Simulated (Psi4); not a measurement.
**BLYP/def2-TZVP run of GeNH3 (SMILES [NH2][GeH])**

Aim: the vertical singlet–triplet gap of GeNH3 at BLYP/def2-TZVP, from 2 runs. 

The calculation is run with Psi4 1.11.

## Step 1: The system as given

The species is GeNH3 (5 atoms), meant as a singlet with charge 0. As SMILES, `[NH2][GeH]`. The shape is that of a PBE0-D4/def2-TZVP optimisation. This is one conformer, not always the lowest.

Bond lengths: N1–Ge2 1.816 Å, N1–H3 1.008 Å, N1–H4 1.007 Å, Ge2–H5 1.602 Å. Angles: N1–Ge2–H5 92.6°, Ge2–N1–H3 121.9°, Ge2–N1–H4 125.6°, H3–N1–H4 112.5°.

## Step 2: Energy and forces at BLYP/def2-TZVP

File run.py:

```python
import psi4

psi4.set_memory(1600000000)
psi4.set_num_threads(1)
psi4.core.set_output_file('output.dat', False)

mol = psi4.geometry("""
N     -0.084100    -0.602200     0.097400
Ge     0.988800     0.853400     0.259800
H      0.180600    -1.502000     0.465300
H     -0.985000    -0.620100    -0.352500
H     -0.050300     1.797200    -0.511300
symmetry c1
no_reorient
no_com
""")

psi4.set_options({
    'basis': 'def2-TZVP',
    'reference': 'rks',
    'puream': True,
    'e_convergence': 1e-09,
    'd_convergence': 1e-08,
    'scf_type': 'pk',
    'dft_radial_points': 99,
    'dft_spherical_points': 590,
})

energy_value = psi4.gradient('blyp')
print('gradient / Eh bohr^-1')
print(energy_value.np.round(6))
```

Started as:

```
$ python run.py
```

output.dat:

```text
[...]
  Running in c1 symmetry.
[...]
  Nuclear repulsion =   98.834760907510130
[...]
  Multiplicity = 1
[...]
  Nalpha       = 21
  Nbeta        = 21
[...]
    Number of basis functions: 97
[...]
   @RKS iter   1: -2131.82522363264934   -1.54905e+00   3.29837e-02 DIIS/ADIIS
[...]
   @RKS iter  13: -2133.61830394996105   -5.45697e-12   2.48707e-09 DIIS
[...]
    Orbital Energies [Eh]
    ---------------------
    Doubly Occupied:
       1A   -397.161030     2A    -49.163706     3A    -43.789730
       4A    -43.787171     5A    -43.785923     6A    -14.003415
       7A     -5.938660     8A     -4.163747     9A     -4.156814
      10A     -4.152463    11A     -1.073189    12A     -1.070372
      13A     -1.066925    14A     -1.065255    15A     -1.061703
      16A     -0.765903    17A     -0.463602    18A     -0.445330
      19A     -0.303445    20A     -0.243523    21A     -0.197149
[...]
  @RKS Final Energy: -2133.61830394996105
   => Energetics <=
    Nuclear Repulsion Energy =             98.8347609075101303
    One-Electron Energy =               -3167.8283501430778415
    Two-Electron Energy =                1022.4521904252299009
    DFT Exchange-Correlation Energy =     -87.0769051396229941
    Empirical Dispersion Energy =           0.0000000000000000
    VV10 Nonlocal Energy =                  0.0000000000000000
    Total Energy =                      -2133.6183039499610459
[...]
 Multipole Moments:
 ------------------------------------------------------------------------------------
     Multipole            Electronic (a.u.)      Nuclear  (a.u.)        Total (a.u.)
 ------------------------------------------------------------------------------------
 L = 1.  Multiply by 2.5417464519 to convert [e a0] to [Debye]
 Dipole X            :        -57.3610569           57.0663275           -0.2947294
 Dipole Y            :        -43.5921789           43.0262293           -0.5659496
 Dipole Z            :        -16.2469529           16.2457865           -0.0011664
 Magnitude           :                                                    0.6380954
[...]
  -Total Gradient:
     Atom            X                  Y                   Z
    ------   -----------------  -----------------  -----------------
       1        0.004262164994     0.004996303787     0.000849806103
       2       -0.013064531482    -0.009959727657    -0.003989274913
       3       -0.001610615271     0.007016593500    -0.002651914323
       4        0.007097149672     0.000900337938     0.003358336755
       5        0.003315934137    -0.002950321986     0.002432268821
[...]
```

Standard output:

```text
gradient / Eh bohr^-1
[[ 0.004262  0.004996  0.00085 ]
 [-0.013065 -0.00996  -0.003989]
 [-0.001611  0.007017 -0.002652]
 [ 0.007097  0.0009    0.003358]
 [ 0.003316 -0.00295   0.002432]]
```

It took 15 s on 1 thread of Intel Xeon 6975P-C (Granite Rapids), shared host; peak memory 0.76 GiB.

## Step 3: The triplet: a single-point energy at UBLYP/def2-TZVP

File job.dat:

```
memory 1.6 GB

molecule system {
  0 3
  N     -0.084100    -0.602200     0.097400
  Ge     0.988800     0.853400     0.259800
  H      0.180600    -1.502000     0.465300
  H     -0.985000    -0.620100    -0.352500
  H     -0.050300     1.797200    -0.511300
  units angstrom
  symmetry c1
}

set basis def2-TZVP
set reference uks
set puream true
set e_convergence 1e-09
set d_convergence 1e-08
set scf_type pk
set dft_radial_points 99
set dft_spherical_points 590
set maxiter 200

result, w = energy("blyp", return_wfn=True)
oeprop(w, "MULLIKEN_CHARGES", "WIBERG_LOWDIN_INDICES", "DIPOLE")
print_variables()
```

Started as:

```
$ psi4 -i job.dat -o job.out -n 1
```

job.out:

```text
[...]
  Running in c1 symmetry.
[...]
  Nuclear repulsion =   98.834760907510145
[...]
  Multiplicity = 3
[...]
  Nalpha       = 22
  Nbeta        = 20
[...]
    Number of basis functions: 97
[...]
   @UKS iter   1: -2131.62437244863668   -1.34820e+00   3.33567e-02 DIIS/ADIIS
[...]
   @UKS iter  17: -2133.51529553724595   -4.54747e-12   2.70085e-09 DIIS
[...]
   @S^2 Observed:                2.002582686E+00
[...]
    Orbital Energies [Eh]
    ---------------------
    Alpha Occupied:
       1A   -397.179848     2A    -49.181684     3A    -43.806766
       4A    -43.805653     5A    -43.805227     6A    -13.987105
       7A     -5.958098     8A     -4.179793     9A     -4.176658
      10A     -4.175385    11A     -1.092004    12A     -1.088622
      13A     -1.087038    14A     -1.086096    15A     -1.084378
      16A     -0.759385    17A     -0.479422    18A     -0.440875
      19A     -0.324571    20A     -0.250023    21A     -0.237754
      22A     -0.102758
    Alpha Virtual:
      23A     -0.024894    24A      0.027969    25A      0.062537
[...]
  @UKS Final Energy: -2133.51529553724595
   => Energetics <=
    Nuclear Repulsion Energy =             98.8347609075101445
    One-Electron Energy =               -3167.2514658717327620
    Two-Electron Energy =                1021.9681889797493568
    DFT Exchange-Correlation Energy =     -87.0667795527722461
    Empirical Dispersion Energy =           0.0000000000000000
    VV10 Nonlocal Energy =                  0.0000000000000000
    Total Energy =                      -2133.5152955372459473
[...]
 Multipole Moments:
 ------------------------------------------------------------------------------------
     Multipole            Electronic (a.u.)      Nuclear  (a.u.)        Total (a.u.)
 ------------------------------------------------------------------------------------
 L = 1.  Multiply by 2.5417464519 to convert [e a0] to [Debye]
 Dipole X            :          4.7869802           -4.9414476           -0.1544674
 Dipole Y            :          3.9899684           -4.3815885           -0.3916201
 Dipole Z            :          1.3774944           -1.3536059            0.0238885
 Magnitude           :                                                    0.4216600
[...]
  Mulliken Charges: (a.u.)
   Center  Symbol    Alpha    Beta     Spin     Total
       1     N     3.85626  3.68980  0.16646 -0.54607
       2    GE    16.73831 15.15766  1.58066  0.10403
       3     H     0.39311  0.39989 -0.00678  0.20700
       4     H     0.39627  0.37937  0.01690  0.22437
       5     H     0.61604  0.37329  0.24275  0.01067
   Total alpha = 22.00000, Total beta = 20.00000, Total charge = -0.00000
  Wiberg Bond Indices using Orthogonal Lowdin Orbitals:
  Total Bond Index:
[...]
```

Wall time 17 s (1 thread of Intel Xeon 6975P-C (Granite Rapids), shared host); peak memory 0.76 GiB.

## Step 4: What came out

Level: BLYP/def2-TZVP.

| quantity | value |
| --- | --- |
| singlet: total energy | -2133.61830 Eh |
| singlet: dipole moment | 1.62 D |
| singlet: HOMO energy | -5.36 eV |
| singlet: LUMO energy | -2.31 eV |
| singlet: HOMO–LUMO gap | 3.05 eV |
| singlet: largest force on an atom | 0.869 eV/Å |
| triplet: total energy | -2133.51530 Eh |
| triplet: dipole moment | 1.07 D |
| triplet: HOMO energy (highest over α and β) | -2.80 eV |
| triplet: ⟨S²⟩ | 2.003 |
| vertical energy of the triplet above the singlet | 2.803 eV |

What this shows: At this shape the triplet lies 2.80 eV (65 kcal/mol) above the singlet. The largest force (singlet) is 0.87 eV/Å: the shape isn't a stationary point for this species at this level. Mulliken charges (triplet) run from -0.55 on N1 to +0.22 on H4; they depend strongly on the basis.
